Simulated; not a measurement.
**BaZrBeF: a short molecular-dynamics run**

What does BaZrBeF do over 40 steps of 1 fs at constant energy, with velocities drawn for 900 K? The cell is an element-swapped structure of 8 atoms, taken as it stands, without a relaxation.

Method: DFT PBE, plane waves, PAW, scalar-relativistic, no spin polarisation.

## Step 1: The structure to begin with

The cell holds 8 atoms (Ba2Be2F2Zr2): a = 4.078 Å, b = 4.078 Å, c = 9.273 Å, α = 90.00°, β = 90.00°, γ = 90.00°.

As a file:

```xyz
8
Lattice="4.0775 0.0000 0.0000 0.0000 4.0775 0.0000 0.0000 0.0000 9.2726" Properties=species:S:1:pos:R:3 pbc="T T T"
Ba    1.0194    1.0194    3.0918
Ba    3.0581    3.0581    6.1808
Zr    1.0194    3.0581    0.0000
Zr    3.0581    1.0194    0.0000
Be    3.0581    3.0581    1.3390
Be    1.0194    1.0194    7.9336
F     1.0194    3.0581    4.6363
F     3.0581    1.0194    4.6363
```

## Step 2: Molecular dynamics

File input.yaml:

```yaml
crystal:
  lattice:
    - [4.077517, 0.0, 0.0]
    - [0.0, 4.077517, 0.0]
    - [0.0, 0.0, 9.272606]
  atoms:
    - { symbol: Ba, position: [0.25, 0.25, 0.33343] }
    - { symbol: Ba, position: [0.75, 0.75, 0.66657] }
    - { symbol: Zr, position: [0.25, 0.75, 0.0] }
    - { symbol: Zr, position: [0.75, 0.25, 0.0] }
    - { symbol: Be, position: [0.75, 0.75, 0.1444] }
    - { symbol: Be, position: [0.25, 0.25, 0.8556] }
    - { symbol: F, position: [0.25, 0.75, 0.5] }
    - { symbol: F, position: [0.75, 0.25, 0.5] }
kpoints:
  mp_grid: { grid: [4, 4, 2] }
magnetization:
  spin_polarized: false
scf:
  occupations: { method: cold, width: 0.15 }
hamiltonian:
  pseudopotentials: { kind: paw }
  xc: pbe
basis:
  ecutwfc: 420
md:
  timestep: 1.0
  n_steps: 40
  ensemble: nve
  temperature: 900.0
  initial_velocities: maxwell_boltzmann
  seed: 682132
```

Launch:

```bash
> dft run input.yaml --threads 2 --pin off --max-ram 2560MiB --backend cpu --events-out ev --progress --plain --runs-dir out
```

Output, cut to the lines that bear on the results:

```text
Warning: md: disabling space-group detection — thermal motion breaks the input geometry's symmetry, so no spatial operation reduces the k-mesh or symmetrises the density; time reversal is kept, so that k and −k are solved as one point where they differ and the mesh holds both, and exact [...]
Warning: RAYON_NUM_THREADS=2 ignored (pool sized by the plan → 2); use --threads N
[...]
Pseudopotentials: kind: paw
Pseudopotential: Ba, paw, valence charge 10, recommended cutoff 420 eV (normal), Ba.paw
Pseudopotential: Zr, paw, valence charge 12, recommended cutoff 420 eV (normal), Zr.paw
Pseudopotential: Be, paw, valence charge 2, recommended cutoff 420 eV (normal), Be.paw
Pseudopotential: F, paw, valence charge 7, recommended cutoff 420 eV (normal), F.paw
Functional definition: PBE
[...]
Crystal: 8 atoms, lattice volume = 154.168 Å³
Basis set: ecut = 420 eV, 3023 PW (Γ), exchange–correlation on 60×60×128 points (8 copies of the dense FFT grid, shifted against one another)
Bands: 39, of which v1, the nominal top of the filled ones, is band 31 counted from 1 (30 counted from 0)
Symmetry: 1 space group operations
k-points: 20 of 32 (time reversal used)
[...]
SCF iter   1: F=—  HF=-22071.064368 eV  |F-HF|=—  |Δ(HF+E_count)|=         —  Δρ=5.19e-3  dr2=1.46e-1  ethr=1.77e-3  ⟨swp⟩=7.2  Hψ=3623  notcnv=0
[...]
md step     0: t =     0.00 fs  T =   900.0 K  F+E_penalty+E_count = -22071.04093575 eV  E_kin = 0.814338 eV  conserved = -22070.22659776 eV  (10 SCF iters)
[...]
md step     1: t =     1.00 fs  T =   888.0 K  F+E_penalty+E_count = -22071.03007362 eV  E_kin = 0.803491 eV  conserved = -22070.22658273 eV  (10 SCF iters)
[...]
SCF iter   1: F=—  HF=-22071.017931 eV  |F-HF|=—  |Δ(HF+E_count)|=         —  Δρ=2.08e-3  dr2=7.88e-3  ethr=1.27e-5  ⟨swp⟩=2.0  Hψ=3645  notcnv=0
[...]
```

## Step 3: The output, continued

The log, continued, cut to the lines that bear on the results:

```text
SCF iter   2: F=—  HF=-22071.016323 eV  |F-HF|=—  |Δ(HF+E_count)|=   1.61e-3  S|Δr|=    0.00e0  Δρ=1.06e-3  dr2=2.32e-3  ethr=1.27e-5  ⟨swp⟩=1.4  Hψ=788  notcnv=0
[...]
md step     2: t =     2.00 fs  T =   872.2 K  F+E_penalty+E_count = -22071.01577373 eV  E_kin = 0.789216 eV  conserved = -22070.22655777 eV  (9 SCF iters)
[...]
md step    11: t =    11.00 fs  T =   668.9 K  F+E_penalty+E_count = -22070.83147519 eV  E_kin = 0.605274 eV  conserved = -22070.22620147 eV  (3 SCF iters)
[...]
md step    20: t =    20.00 fs  T =   616.1 K  F+E_penalty+E_count = -22070.78383107 eV  E_kin = 0.557469 eV  conserved = -22070.22636179 eV  (10 SCF iters)
[...]
md step    29: t =    29.00 fs  T =   582.0 K  F+E_penalty+E_count = -22070.75301554 eV  E_kin = 0.526606 eV  conserved = -22070.22641002 eV  (3 SCF iters)
[...]
Entropy (-TS):   0.015816 eV (1.977 meV/atom)
Fermi energy:    10.465836 eV
Step filling:    the computed levels leave a gap of 0.0092 eV = 0.1 smearing widths at the electron count; against every level under it full and every level over it empty, smearing changes F+E_penalty+E_count by +3.004 meV and its σ→0 estimate by -2.268 meV
[...]
--- Forces (eV/Å), atoms counted from 1 ---
  atom   1  Ba     0.60039920    -0.07742749    -0.03138680
  atom   2  Ba     0.31366617    -0.58419159    -0.05236171
  atom   3  Zr    -0.12201009     0.10580456    -0.33025987
  atom   4  Zr     0.04545912    -0.10806344    -0.30501991
  atom   5  Be    -0.25624394    -0.08833048    -1.22155319
  atom   6  Be    -0.19677611     0.19139834     1.21171922
  atom   7  F     -0.16625050     0.46729990     1.03665199
  atom   8  F     -0.21824061     0.09351343    -0.30790025
[...]
--- MD trajectory: 40 steps, t = 0.0 → 40.0 fs ---
  final state: T = 480.1 K   F+E_penalty+E_count = -22070.66059746 eV   E_kin = 0.434382 eV
  conserved energy: peak-to-peak 4.073e-4 eV (5.092e-5 eV/atom) over 40.0 fs
```

It took 3.8 min on 2 threads of Arm Neoverse N1, shared host; peak memory 0.51 GiB.

## Step 4: The trajectory

The trajectory, every 3 steps (energies from step 0); msd is the mean square displacement from the start, the centre of mass held:

```
time (fs)  T (K)  potential energy change (meV/atom)  total energy change (meV/atom)  msd Be (Å²)  msd F (Å²)  msd Zr (Å²)  msd Ba (Å²)
      0.0    900                                 0.0                            0.00        0.000       0.000        0.000        0.000
      3.0    853                                 5.3                            0.01        0.002       0.001        0.000        0.000
      6.0    783                                13.3                            0.03        0.007       0.005        0.001        0.000
      9.0    709                                21.6                            0.04        0.013       0.011        0.001        0.001
     12.0    653                                28.0                            0.05        0.020       0.018        0.002        0.002
     15.0    623                                31.4                            0.05        0.027       0.026        0.003        0.003
     18.0    615                                32.3                            0.04        0.034       0.034        0.005        0.004
     21.0    617                                32.0                            0.03        0.043       0.041        0.006        0.005
     24.0    615                                32.3                            0.02        0.054       0.047        0.008        0.006
     27.0    600                                34.0                            0.02        0.068       0.051        0.009        0.008
     30.0    571                                37.2                            0.03        0.084       0.053        0.011        0.010
     33.0    536                                41.2                            0.03        0.100       0.053        0.013        0.012
     36.0    504                                44.8                            0.04        0.116       0.050        0.015        0.014
     39.0    483                                47.2                            0.05        0.127       0.046        0.017        0.016
     40.0    480                                47.5                            0.05        0.130       0.044        0.017        0.017
```

time (fs), T (K) and a bar:
```
      0.0        900 ##############################
      2.0        872 ############################
      3.0        853 ###########################
      5.0        808 #######################
      7.0        757 ####################
      9.0        709 ################
     10.0        688 ###############
     12.0        653 ############
     14.0        630 ###########
     16.0        618 ##########
     17.0        616 ##########
     19.0        615 ##########
     21.0        617 ##########
     23.0        616 ##########
     24.0        615 ##########
     26.0        606 #########
     28.0        591 ########
     30.0        571 #######
     31.0        560 ######
     33.0        536 ####
     35.0        514 ##
     37.0        495 #
     38.0        488 #
     40.0        480
```

## Step 5: Snapshots as a file

Positions (Å) and forces (eV/Å):

```xyz
8
Lattice="4.078 0.000 0.000 0.000 4.078 0.000 0.000 0.000 9.273" Properties=species:S:1:pos:R:3:forces:R:3 pbc="T T T" time_fs=5.0 T=808 dE=0.0838
Ba    1.006    1.013    3.095    0.045   -0.135   -0.090
Ba    3.055    3.073    6.170    0.019   -0.085   -0.048
Zr    1.039    3.055    0.017   -0.538   -0.252    0.037
Zr    3.071    1.023    0.001   -0.410   -0.135    0.158
Be    2.998    3.044    1.360    0.551    0.107    0.915
Be    0.974    0.973    7.973    0.448    0.337   -1.331
F     1.031    3.015    4.568   -0.043    0.229    0.316
F     3.066    1.030    4.643   -0.072   -0.066    0.043
8
Lattice="4.078 0.000 0.000 0.000 4.078 0.000 0.000 0.000 9.273" Properties=species:S:1:pos:R:3:forces:R:3 pbc="T T T" time_fs=10.0 T=688 dE=0.1923
Ba    0.992    1.007    3.097    0.081   -0.325   -0.230
Ba    3.051    3.087    6.160    0.029   -0.169   -0.061
Zr    1.057    3.051    0.035   -0.890   -0.422   -0.001
Zr    3.082    1.025    0.003   -0.729   -0.207    0.257
Be    2.952    3.033    1.404    0.932    0.162    0.722
Be    0.941    0.935    7.977    0.784    0.573   -1.403
F     1.041    2.975    4.504   -0.065    0.505    0.638
F     3.074    1.040    4.651   -0.140   -0.118    0.077
8
Lattice="4.078 0.000 0.000 0.000 4.078 0.000 0.000 0.000 9.273" Properties=species:S:1:pos:R:3:forces:R:3 pbc="T T T" time_fs=15.0 T=623 dE=0.2512
Ba    0.979    1.000    3.099    0.115   -0.538   -0.323
Ba    3.048    3.101    6.149    0.031   -0.257   -0.104
Zr    1.073    3.046    0.052   -0.968   -0.447   -0.057
Zr    3.092    1.028    0.005   -0.832   -0.213    0.224
Be    2.930    3.026    1.468    1.041    0.158    0.398
Be    0.929    0.913    7.944    0.883    0.657   -1.150
F     1.051    2.942    4.449   -0.072    0.789    0.929
F     3.080    1.049    4.660   -0.197   -0.149    0.085
8
Lattice="4.078 0.000 0.000 0.000 4.078 0.000 0.000 0.000 9.273" Properties=species:S:1:pos:R:3:forces:R:3 pbc="T T T" time_fs=20.0 T=616 dE=0.2571
Ba    0.966    0.992    3.101    0.161   -0.704   -0.358
Ba    3.044    3.114    6.138    0.036   -0.352   -0.157
Zr    1.086    3.040    0.069   -0.839   -0.356   -0.097
Zr    3.099    1.029    0.008   -0.723   -0.183    0.104
Be    2.935    3.024    1.543    0.917    0.115   -0.043
Be    0.939    0.907    7.880    0.756    0.619   -0.645
F     1.060    2.918    4.404   -0.073    1.011    1.145
F     3.083    1.056    4.669   -0.236   -0.150    0.051
8
Lattice="4.078 0.000 0.000 0.000 4.078 0.000 0.000 0.000 9.273" Properties=species:S:1:pos:R:3:forces:R:3 pbc="T T T" time_fs=25.0 T=611 dE=0.2615
Ba    0.953    0.983    3.102    0.235   -0.752   -0.337
Ba    3.041    3.127    6.127    0.064   -0.443   -0.196
Zr    1.097    3.034    0.086   -0.626   -0.210   -0.134
Zr    3.105    1.030    0.011   -0.515   -0.151   -0.024
Be    2.965    3.024    1.616    0.662    0.055   -0.516
Be    0.970    0.918    7.800    0.511    0.521   -0.032
F     1.069    2.907    4.375   -0.076    1.101    1.260
F     3.083    1.061    4.680   -0.255   -0.121   -0.020
8
Lattice="4.078 0.000 0.000 0.000 4.078 0.000 0.000 0.000 9.273" Properties=species:S:1:pos:R:3:forces:R:3 pbc="T T T" time_fs=30.0 T=571 dE=0.2975
Ba    0.940    0.973    3.102    0.343   -0.644   -0.272
Ba    3.038    3.139    6.115    0.125   -0.517   -0.200
Zr    1.106    3.026    0.103   -0.426   -0.067   -0.190
Zr    3.109    1.031    0.014   -0.301   -0.132   -0.137
Be    3.013    3.026    1.675    0.357   -0.006   -0.917
Be    1.014    0.943    7.719    0.248    0.410    0.552
F     1.076    2.910    4.361   -0.090    1.021    1.271
F     3.080    1.064    4.690   -0.256   -0.066   -0.108
8
Lattice="4.078 0.000 0.000 0.000 4.078 0.000 0.000 0.000 9.273" Properties=species:S:1:pos:R:3:forces:R:3 pbc="T T T" time_fs=35.0 T=514 dE=0.3498
Ba    0.929    0.962    3.102    0.473   -0.398   -0.160
Ba    3.035    3.151    6.103    0.213   -0.566   -0.156
Zr    1.114    3.018    0.119   -0.262    0.038   -0.254
Zr    3.113    1.032    0.017   -0.114   -0.120   -0.229
Be    3.070    3.027    1.710    0.042   -0.056   -1.166
Be    1.064    0.979    7.653    0.009    0.303    0.985
F     1.082    2.926    4.363   -0.120    0.789    1.186
F     3.074    1.067    4.698   -0.242    0.010   -0.206
8
Lattice="4.078 0.000 0.000 0.000 4.078 0.000 0.000 0.000 9.273" Properties=species:S:1:pos:R:3:forces:R:3 pbc="T T T" time_fs=40.0 T=480 dE=0.3803
Ba    0.918    0.950    3.102    0.600   -0.077   -0.031
Ba    3.033    3.161    6.091    0.314   -0.584   -0.052
Zr    1.122    3.011    0.134   -0.122    0.106   -0.330
Zr    3.116    1.032    0.019    0.045   -0.108   -0.305
Be    3.128    3.028    1.715   -0.256   -0.088   -1.222
Be    1.115    1.023    7.612   -0.197    0.191    1.212
F     1.086    2.952    4.380   -0.166    0.467    1.037
F     3.064    1.069    4.704   -0.218    0.094   -0.308
```

## Step 6: What came out

```
                             quantity                                     value
                               length                          40 steps of 1 fs
     temperature, first and last step                             900 and 480 K
             temperature, second half             mean 561 K, from 480 to 617 K
        potential energy, second half               +38 meV/atom from the start
   largest change of the total energy                             0.05 meV/atom
mean square displacement, second half  Be 0.085, F 0.049, Zr 0.011, Ba 0.010 Å²
```

The temperature starts at 900 K and averages 561 K in the second half, where it still falls, from 616 to 480 K. The total energy strays from its start by at most 0.05 meV/atom, under 0.1 % of the mean kinetic energy, which is good for a step of 1 fs. The farthest move is 0.38 Å, against a mean nearest distance of 2.5 Å at the start: no atom has changed site so far. 40 fs on 8 atoms is far too short and small for converged averages.
